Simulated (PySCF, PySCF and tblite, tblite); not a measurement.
# C5H9NS: a path driven as rotation about a bond, and NMR exchange

Aim: the barrier and rate of rotation about a bond in C5H9NS (`C=CC(=S)N(C)C`), and what it does to NMR lines.

Programs: PySCF 2.14.0 with density-fitted response routines of our own, and tblite 0.8.0. All values are computed, except where a source is named. Atoms count from 0 throughout.

### Step 1. The starting structure

16 atoms, charge 0, multiplicity 1; geometry from: force field or distance geometry start.

Bonds of the start (Å): C0–C1 1.34, C0–H7 1.09, C0–H8 1.08, C1–C2 1.49, C1–H9 1.10, C2–N4 1.42, C2–S3 1.69, C5–H10 1.09, C5–H11 1.09, C5–H12 1.09, C6–H13 1.09, C6–H14 1.10, C6–H15 1.09, N4–C5 1.46, N4–C6 1.46.

### Step 2. GFN2-xTB relaxation, start minimum

The job: settings as JSON, then the geometry in Å.

```
{"job": {"xc": "GFN2-xTB", "basis": "xTB", "kind": "relax"}, "charge": 0, "multiplicity": 1}
C      2.708900     0.840800    -0.271300
C      1.582500     0.363500     0.286200
C      0.659500    -0.598300    -0.382500
S      1.204200    -1.865300    -1.352700
N     -0.707800    -0.345400    -0.115800
C     -1.211200     0.953800     0.326100
C     -1.756200    -1.305300    -0.454200
H      3.352200     1.527200     0.281300
H      3.002300     0.582800    -1.281200
H      1.322600     0.642800     1.314800
H     -1.552300     0.849800     1.360500
H     -2.052200     1.247300    -0.303500
H     -0.458800     1.744300     0.278700
H     -2.139500    -1.079500    -1.450400
H     -2.568200    -1.213700     0.285000
H     -1.393600    -2.335900    -0.413000
```

Command:

```console
$ OMP_NUM_THREADS=1 python ens_run.py task.json out
```

This one command runs the whole study; its stages follow in the order run.

The program printed:

```text
step      E/eV     max force
  0    -582.85905    2.037
  1    -582.97582    1.168
  2    -583.02834    0.962
  3    -583.05597    0.401
  4    -583.06794    0.275
  5    -583.07867    0.241
  6    -583.08726    0.235
  7    -583.09328    0.185
  8    -583.09608    0.128
  9    -583.09840    0.125
 10    -583.10129    0.158
 11    -583.10478    0.170
 12    -583.10795    0.133
 13    -583.11030    0.107
 14    -583.11224    0.123
 15    -583.11429    0.128
 16    -583.11600    0.089
 17    -583.11704    0.065
 18    -583.11774    0.082
 19    -583.11846    0.088
 20    -583.11933    0.074
 21    -583.12023    0.068
 22    -583.12102    0.067
 23    -583.12172    0.076
 24    -583.12241    0.069
 25    -583.12308    0.080
 26    -583.12367    0.068
 27    -583.12427    0.064
 28    -583.12497    0.079
 29    -583.12579    0.077
 30    -583.12658    0.077
 31    -583.12720    0.052
 32    -583.12773    0.060
 33    -583.12831    0.059
 34    -583.12890    0.058
 35    -583.12934    0.042
 36    -583.12963    0.040
 37    -583.12991    0.044
 38    -583.13029    0.057
 39    -583.13080    0.065
 40    -583.13127    0.049
 41    -583.13158    0.041
 42    -583.13184    0.038
 43    -583.13215    0.049
 44    -583.13254    0.057
 45    -583.13291    0.046
 46    -583.13315    0.031
 47    -583.13328    0.030
 48    -583.13339    0.023
 49    -583.13349    0.023
 50    -583.13357    0.020
 51    -583.13365    0.022
 52    -583.13372    0.021
 53    -583.13379    0.022
 54    -583.13389    0.026
 55    -583.13400    0.025
 56    -583.13411    0.024
 57    -583.13423    0.028
 58    -583.13436    0.029
 59    -583.13447    0.029
 60    -583.13455    0.023
 61    -583.13463    0.018
 62    -583.13471    0.022
 63    -583.13483    0.026
 64    -583.13498    0.036
 65    -583.13516    0.045
 66    -583.13539    0.044
 67    -583.13576    0.065
 68    -583.13645    0.062
 69    -583.13723    0.087
 70    -583.13764    0.072
 71    -583.13773    0.056
 72    -583.13794    0.026
 73    -583.13805    0.023
 74    -583.13823    0.024
 75    -583.13834    0.032
 76    -583.13846    0.022
 77    -583.13854    0.021
 78    -583.13862    0.019
 79    -583.13870    0.019
 80    -583.13880    0.022
 81    -583.13893    0.023
 82    -583.13907    0.030
 83    -583.13919    0.025
 84    -583.13927    0.036
 85    -583.13935    0.024
 86    -583.13941    0.017
 87    -583.13943    0.014
 88    -583.13947    0.015
 89    -583.13950    0.012
 90    -583.13952    0.009
 91    -583.13954    0.009
 92    -583.13956    0.010
 93    -583.13959    0.011
 94    -583.13962    0.013
 95    -583.13965    0.015
 96    -583.13970    0.017
 97    -583.13976    0.017
 98    -583.13983    0.021
 99    -583.13990    0.022
100    -583.13997    0.021
101    -583.14004    0.022
102    -583.14013    0.024
103    -583.14023    0.027
104    -583.14033    0.032
105    -583.14037    0.047
106    -583.14052    0.024
107    -583.14062    0.018
108    -583.14071    0.014
109    -583.14076    0.015
110    -583.14080    0.013
111    -583.14082    0.009
112    -583.14084    0.007
113    -583.14085    0.005
114    -583.14085    0.004
115    -583.14085    0.003
```

Relaxing gained 0.282 eV and moved the atoms by 0.28 Å on average (rms).

### Step 3. Relaxed scan, rotation

The job: settings as JSON, then the geometry in Å.

```
{"job": {"xc": "GFN2-xTB", "basis": "xTB", "coordinate": [["t", [1, 2, 4, 5], 0.25], ["t", [1, 2, 4, 6], 0.25], ["t", [3, 2, 4, 5], 0.25], ["t", [3, 2, 4, 6], 0.25]], "kind": "drive"}, "charge": 0, "multiplicity": 1}
C      2.743642     0.691160    -0.237762
C      1.526251     0.480632     0.246323
C      0.593778    -0.483972    -0.333347
S      1.184481    -1.807862    -1.135355
N     -0.723836    -0.283849    -0.159218
C     -1.261581     0.935960     0.397888
C     -1.699020    -1.268249    -0.555144
H      3.429814     1.377642     0.226504
H      3.084944     0.172389    -1.118051
H      1.194375     1.002642     1.134206
H     -1.292456     0.896617     1.491753
H     -2.278241     1.069027     0.030497
H     -0.670538     1.797520     0.089402
H     -2.244407    -0.938367    -1.443078
H     -2.406835    -1.431224     0.259278
H     -1.187969    -2.201120    -0.785880
```

The program printed:

```text
point  coordinate     E/eV
  0    -68.200     -583.10048
  1    -53.800     -582.99054
  2    -39.200     -582.81463
  3    -23.900     -582.62513
  4     -8.100     -582.49164
  5      8.200     -582.49189
  6     24.100     -582.62539
  7     39.300     -582.81982
  8     53.900     -582.99187
  9     68.200     -583.10271
 10     82.500     -583.13097
 11     96.800     -583.08539
```

The highest point is number 4, 14.0 kcal/mol above the first.

### Step 4. Nudged elastic band, leg 1

The job, as its differences from that of step 3:

```diff
@@ -1,2 +1,2 @@
-{"job": {"xc": "GFN2-xTB", "basis": "xTB", "coordinate": [["t", [1, 2, 4, 5], 0.25], ["t", [1, 2, 4, 6], 0.25], ["t", [3, 2, 4, 5], 0.25], ["t", [3, 2, 4, 6], 0.25]], "kind": "drive"}, "charge": 0, "multiplicity": 1}
+{"job": {"xc": "GFN2-xTB", "basis": "xTB", "kind": "neb"}, "charge": 0, "multiplicity": 1}
 C      2.743642     0.691160    -0.237762
```

The program printed:

```text
image   E - E0 / eV
  0       0.0000
  1       0.1278
  2       0.4750
  3       0.6680
  4       0.3352
  5       0.0455
  6      -0.0000
```

The highest point is number 3, 15.4 kcal/mol above the first.

### Step 5. Saddle search, leg 1

The job: settings as JSON, then the geometry in Å.

```
{"job": {"xc": "GFN2-xTB", "basis": "xTB", "kind": "saddle"}, "charge": 0, "multiplicity": 1}
C      2.904848     0.283821    -0.082637
C      1.672267     0.154713     0.408831
C      0.477316     0.066257    -0.398440
S      0.491024     0.153214    -2.035759
N     -0.718790    -0.064444     0.353111
C     -1.633700     1.038866     0.116014
C     -1.359546    -1.354933     0.160777
H      3.764938     0.367449     0.558510
H      3.077812     0.308205    -1.146598
H      1.493419     0.132665     1.475727
H     -2.464494     0.947888     0.813904
H     -2.023964     1.059271    -0.910190
H     -1.108940     1.972855     0.314451
H     -1.808832    -1.456005    -0.836825
H     -2.140477    -1.463877     0.912692
H     -0.622881    -2.145944     0.296430
```

The program printed:

```text
step      E/eV     max force
  0    -582.47287   0.0369
  1    -582.47358   0.1128
  2    -582.47332   0.0353
  3    -582.47382   0.0404
  4    -582.47390   0.0234
  5    -582.47393   0.0014
lowest wavenumbers (cm-1): -128.5 80.2 187.7 198.6 219.3 224.5
```

Point group Cs; 1 imaginary mode, 128i cm⁻¹, carried by C6, C5, C1, S3. Steps downhill from it reached both ends.

### Step 6. Saddle search, other pyramid

The job: settings as JSON, then the geometry in Å.

```
{"job": {"xc": "GFN2-xTB", "basis": "xTB", "kind": "saddle"}, "charge": 0, "multiplicity": 1}
C      2.899908     0.303341    -0.097347
C      1.674144     0.174395     0.411269
C      0.475116     0.050823    -0.383880
S      0.482298     0.055183    -2.023620
N     -0.718757    -0.075368     0.374436
C     -0.718766    -1.286951     1.177804
C     -0.970145     1.108277     1.180136
H      3.769416     0.393285     0.529724
H      3.056566     0.321414    -1.163861
H      1.508616     0.155425     1.480066
H     -1.694001    -1.384200     1.651974
H      0.059236    -1.279723     1.953041
H     -0.556620    -2.142757     0.523474
H     -0.209676     1.258820     1.958258
H     -1.946185     1.001915     1.650846
H     -0.985009     1.980987     0.528153
```

The program printed:

```text
step      E/eV     max force
  0    -582.27533   0.5489
  1    -582.34125   0.1580
  2    -582.35663   0.0808
  3    -582.35804   0.0900
  4    -582.35787   0.1121
  5    -582.35830   0.0127
  6    -582.35839   0.0030
lowest wavenumbers (cm-1): -124.5 77.5 185.7 188.8 210.7 228.5
```

Point group Cs; 1 imaginary mode, 124i cm⁻¹, carried by C5, C6, S3, C1. It was not shown to link both ends.

### Step 7. Shieldings, start: PBE0/pcSseg-1

The job: settings as JSON, then the geometry in Å.

```
{"job": {"kind": "nmr", "xc": "PBE0", "basis": "pcSseg-1", "pop": false}, "charge": 0, "multiplicity": 1}
C      2.743642     0.691160    -0.237762
C      1.526251     0.480632     0.246323
C      0.593778    -0.483972    -0.333347
S      1.184481    -1.807862    -1.135355
N     -0.723836    -0.283849    -0.159218
C     -1.261581     0.935960     0.397888
C     -1.699020    -1.268249    -0.555144
H      3.429814     1.377642     0.226504
H      3.084944     0.172389    -1.118051
H      1.194375     1.002642     1.134206
H     -1.292456     0.896617     1.491753
H     -2.278241     1.069027     0.030497
H     -0.670538     1.797520     0.089402
H     -2.244407    -0.938367    -1.443078
H     -2.406835    -1.431224     0.259278
H     -1.187969    -2.201120    -0.785880
```

The program printed:

```text
coarse grid: 13696 points
cycle   1  E = -648.2575587955  dE =  9.494e-01  |g| = 4.610e-01  |ddm| = 3.632e+00
cycle   2  E = -648.1108750262  dE =  1.467e-01  |g| = 8.898e-01  |ddm| = 1.693e+00
cycle   3  E = -648.3201651606  dE = -2.093e-01  |g| = 1.456e-01  |ddm| = 1.168e+00
cycle   4  E = -648.3254556584  dE = -5.290e-03  |g| = 4.089e-02  |ddm| = 2.090e-01
cycle   5  E = -648.3258798334  dE = -4.242e-04  |g| = 1.331e-02  |ddm| = 6.355e-02
cycle   6  E = -648.3259176566  dE = -3.782e-05  |g| = 4.306e-03  |ddm| = 1.317e-02
cycle   7  E = -648.3259221114  dE = -4.455e-06  |g| = 1.031e-03  |ddm| = 4.747e-03
final grid: 127128 points
cycle   8  E = -648.3687020601  dE = -2.931e-05  |g| = 1.107e-02  |ddm| = 3.316e-02
cycle   9  E = -648.3686344414  dE =  6.762e-05  |g| = 1.894e-02  |ddm| = 3.347e-02
cycle  10  E = -648.3687326321  dE = -9.819e-05  |g| = 3.310e-03  |ddm| = 2.540e-02
cycle  11  E = -648.3687352360  dE = -2.604e-06  |g| = 4.227e-04  |ddm| = 3.100e-03
cycle  12  E = -648.3687352792  dE = -4.316e-08  |g| = 1.888e-04  |ddm| = 6.540e-04
cycle  13  E = -648.3687352874  dE = -8.246e-09  |g| = 5.708e-05  |ddm| = 1.878e-04
cycle  14  E = -648.3687352883  dE = -8.883e-10  |g| = 1.951e-05  |ddm| = 9.298e-05
converged SCF energy = -648.3687352883

GIAO shielding tensors (ppm)
atom      isotropic    diamagn.    paramagn.     s11        s22        s33       span
  0 C       45.821     252.479    -206.658    -65.253     36.237    166.480    231.734
  1 C       48.636     257.162    -208.526    -65.873     57.417    154.365    220.238
  2 C      -17.050     253.973    -271.023   -152.560     -7.077    108.486    261.045
  3 S      168.985    1058.495    -889.510   -308.730    140.560    675.124    983.853
  4 N      117.592     331.772    -214.179    -11.890    179.234    185.433    197.323
  5 C      147.211     247.770    -100.559    128.939    130.628    182.065     53.126
  6 C      143.113     244.688    -101.575    123.705    126.718    178.917     55.212
  7 H       25.761      28.552      -2.791     23.286     25.622     28.377      5.091
  8 H       24.640      31.281      -6.641     20.323     23.901     29.697      9.374
  9 H       25.091      33.316      -8.226     21.423     23.712     30.136      8.714
 10 H       28.427      30.603      -2.176     24.666     25.901     34.716     10.050
 11 H       28.741      30.293      -1.551     23.849     28.099     34.276     10.426
 12 H       28.430      31.184      -2.753     23.971     28.129     33.191      9.220
 13 H       28.894      29.053      -0.159     24.740     26.693     35.249     10.509
 14 H       29.044      29.353      -0.309     24.350     27.528     35.253     10.903
 15 H       25.874      29.473      -3.599     19.172     28.585     29.865     10.693
```

Run time: 10 s. Hardware: 1 thread of AMD EPYC 9R45, shared host; peak memory 0.78 GiB.

This run: HOMO -5.74 eV, LUMO -1.52 eV; dipole 4.72 D.

### Step 8. Shieldings, saddle of leg 1: PBE0/pcSseg-1

The job: settings as JSON, then the geometry in Å.

```
{"job": {"kind": "nmr", "xc": "PBE0", "basis": "pcSseg-1", "pop": false}, "charge": 0, "multiplicity": 1}
C      2.899908     0.303341    -0.097347
C      1.674144     0.174395     0.411269
C      0.475116     0.050823    -0.383880
S      0.482298     0.055183    -2.023620
N     -0.718757    -0.075368     0.374436
C     -1.621254     1.040821     0.144317
C     -1.369431    -1.354361     0.141703
H      3.769416     0.393285     0.529724
H      3.056566     0.321414    -1.163861
H      1.508616     0.155425     1.480066
H     -2.465159     0.945787     0.825617
H     -1.994403     1.076386    -0.888072
H     -1.094449     1.969448     0.361043
H     -1.731010    -1.462742    -0.889783
H     -2.211924    -1.440216     0.826078
H     -0.659675    -2.153621     0.352309
```

The program printed:

```text
coarse grid: 13696 points
cycle   1  E = -648.2506331980  dE =  8.546e-01  |g| = 4.006e-01  |ddm| = 3.676e+00
cycle   2  E = -648.1921820078  dE =  5.845e-02  |g| = 6.403e-01  |ddm| = 1.045e+00
cycle   3  E = -648.2910282180  dE = -9.885e-02  |g| = 1.529e-01  |ddm| = 7.892e-01
cycle   4  E = -648.2970017092  dE = -5.973e-03  |g| = 4.684e-02  |ddm| = 2.337e-01
cycle   5  E = -648.2975632453  dE = -5.615e-04  |g| = 1.287e-02  |ddm| = 6.579e-02
cycle   6  E = -648.2975975865  dE = -3.434e-05  |g| = 3.719e-03  |ddm| = 1.531e-02
cycle   7  E = -648.2976005588  dE = -2.972e-06  |g| = 1.606e-03  |ddm| = 5.263e-03
final grid: 127128 points
cycle   8  E = -648.3404622767  dE = -1.577e-05  |g| = 1.189e-02  |ddm| = 3.656e-02
cycle   9  E = -648.3403647836  dE =  9.749e-05  |g| = 2.144e-02  |ddm| = 3.767e-02
cycle  10  E = -648.3404992567  dE = -1.345e-04  |g| = 3.343e-03  |ddm| = 2.868e-02
cycle  11  E = -648.3405020501  dE = -2.793e-06  |g| = 5.050e-04  |ddm| = 3.452e-03
cycle  12  E = -648.3405021172  dE = -6.717e-08  |g| = 1.890e-04  |ddm| = 6.550e-04
cycle  13  E = -648.3405021262  dE = -8.933e-09  |g| = 4.036e-05  |ddm| = 2.314e-04
cycle  14  E = -648.3405021266  dE = -4.786e-10  |g| = 1.152e-05  |ddm| = 6.983e-05
converged SCF energy = -648.3405021266

GIAO shielding tensors (ppm)
atom      isotropic    diamagn.    paramagn.     s11        s22        s33       span
  0 C       38.832     254.198    -215.366    -72.412     18.152    170.758    243.170
  1 C       37.999     250.824    -212.825    -66.573     49.003    131.567    198.140
  2 C      -82.003     258.372    -340.375   -279.565    -61.019     94.574    374.138
  3 S     -370.939    1058.658   -1429.597  -1429.295   -569.148    885.624   2314.919
  4 N      173.477     324.991    -151.514     97.210    208.029    215.192    117.982
  5 C      137.143     246.820    -109.677    103.448    126.395    181.586     78.137
  6 C      137.125     246.823    -109.698    103.442    126.369    181.564     78.122
  7 H       25.408      28.029      -2.621     23.873     25.120     27.231      3.358
  8 H       24.041      31.747      -7.707     21.317     22.139     28.666      7.348
  9 H       24.759      32.201      -7.442     21.252     23.421     29.603      8.351
 10 H       29.227      30.170      -0.943     25.755     26.917     35.010      9.255
 11 H       28.961      30.278      -1.317     24.940     28.500     33.443      8.503
 12 H       29.414      30.517      -1.102     24.837     27.432     35.975     11.138
 13 H       28.966      30.276      -1.310     24.955     28.491     33.452      8.497
 14 H       29.225      30.168      -0.943     25.745     26.915     35.016      9.271
 15 H       29.413      30.518      -1.106     24.846     27.428     35.963     11.117
```

Wall time 11 s (1 thread of AMD EPYC 9R45, shared host); peak memory 0.79 GiB.

In short: HOMO -6.41 eV, LUMO -2.75 eV; dipole 1.78 D.

### Step 9. Barriers, rates and exchange

The job: settings as JSON, then the geometry in Å.

```
{"job": {"smiles": "C=CC(=S)N(C)C", "charge": 0, "mult": 1, "motion": "rotation", "what": "amide", "atoms": [2, 4], "drives": [{"terms": [["t", [1, 2, 4, 5], 0.25], ["t", [1, 2, 4, 6], 0.25], ["t", [3, 2, 4, 5], 0.25], ["t", [3, 2, 4, 6], 0.25]], "by": 180, "n": 12}], "flip": [2, 4], "study": "path", "level": {"kind": "nmr", "xc": "PBE0", "basis": "pcSseg-1"}, "fields": [80, 300, 700], "first": 5, "seed": 848, "kind": "path"}, "charge": 0, "multiplicity": 1}
C      2.743642     0.691160    -0.237762
C      1.526251     0.480632     0.246323
C      0.593778    -0.483972    -0.333347
S      1.184481    -1.807862    -1.135355
N     -0.723836    -0.283849    -0.159218
C     -1.261581     0.935960     0.397888
C     -1.699020    -1.268249    -0.555144
H      3.429814     1.377642     0.226504
H      3.084944     0.172389    -1.118051
H      1.194375     1.002642     1.134206
H     -1.292456     0.896617     1.491753
H     -2.278241     1.069027     0.030497
H     -0.670538     1.797520     0.089402
H     -2.244407    -0.938367    -1.443078
H     -2.406835    -1.431224     0.259278
H     -1.187969    -2.201120    -0.785880
```

The program printed:

```text
stationary points (kcal/mol above the start)
  n  kind          group   xTB      DFT    lowest mode
  0  minimum      C1       0.00     0.00      65.4
  1  saddle       Cs      15.38    17.60    -128.5
  2  minimum      C1      -0.00     0.00      65.8

GFN2-xTB energies: T/K, barrier G, reaction G (kcal/mol), k forward, k back (1/s)
 150.00    15.20     0.01   2.23e-10   2.27e-10
 200.00    15.34     0.01   7.22e-05   7.35e-05
 250.00    15.49     0.01      0.151      0.154
 298.15    15.63     0.01       21.5       21.8
 350.00    15.80     0.01        994   1.01e+03
 400.00    15.96     0.01   1.58e+04    1.6e+04
 500.00    16.30     0.01   7.84e+05   7.89e+05

PBE0/pcSseg-1 + D3(BJ) energies: T/K, barrier G, reaction G (kcal/mol), k forward, k back (1/s)
 150.00    17.42     0.01    1.3e-13   1.33e-13
 200.00    17.56     0.01   2.71e-07   2.76e-07
 250.00    17.71     0.01    0.00173    0.00176
 298.15    17.85     0.01      0.508      0.516
 350.00    18.02     0.01       40.8       41.4
 400.00    18.18     0.01        969        980
 500.00    18.52     0.01   8.39e+04   8.45e+04
```

Barriers by level (kcal/mol; entropies in cal/(mol K)). Zero-point and thermal terms come from xTB in every row. ΔG‡ leaves symmetry out; the rate counts one path; effective ΔG‡, where given, is the barrier that would give that rate by Eyring's equation alone:

```
                 level    ΔE‡  with zero-point    ΔH‡   ΔS‡  ΔG‡ (298 K)  ΔE of reaction  k at 298 K (1/s)  effective ΔG‡
              GFN2-xTB  15.38            14.91  14.31  -4.4        15.63            0.00                22          15.63
PBE0/pcSseg-1 + D3(BJ)  17.60            17.13  16.53  -4.4        17.85            0.00              0.51          17.85
```

Sites that the driver pairs across this motion, and where their lines would merge (no couplings; faster rotations, inversion at nitrogen or exchange between molecules can average them sooner):

```
nucleus                      sites: shielding (ppm)  proton frequency (MHz)  spread (Hz)  coalescence (K)  lines at 298 K
    ¹³C                        C5: 147.2; C6: 143.1                      80           82              372               2
    ¹³C                        C5: 147.2; C6: 143.1                     300          309              394               2
    ¹³C                        C5: 147.2; C6: 143.1                     700          721              409               2
     ¹H  H10, H11, H12: 28.53; H13, H14, H15: 27.94                      80           48              364               2
     ¹H  H10, H11, H12: 28.53; H13, H14, H15: 27.94                     300          179              384               2
     ¹H  H10, H11, H12: 28.53; H13, H14, H15: 27.94                     700          417              399               2
```

[end of part 1 of 2]
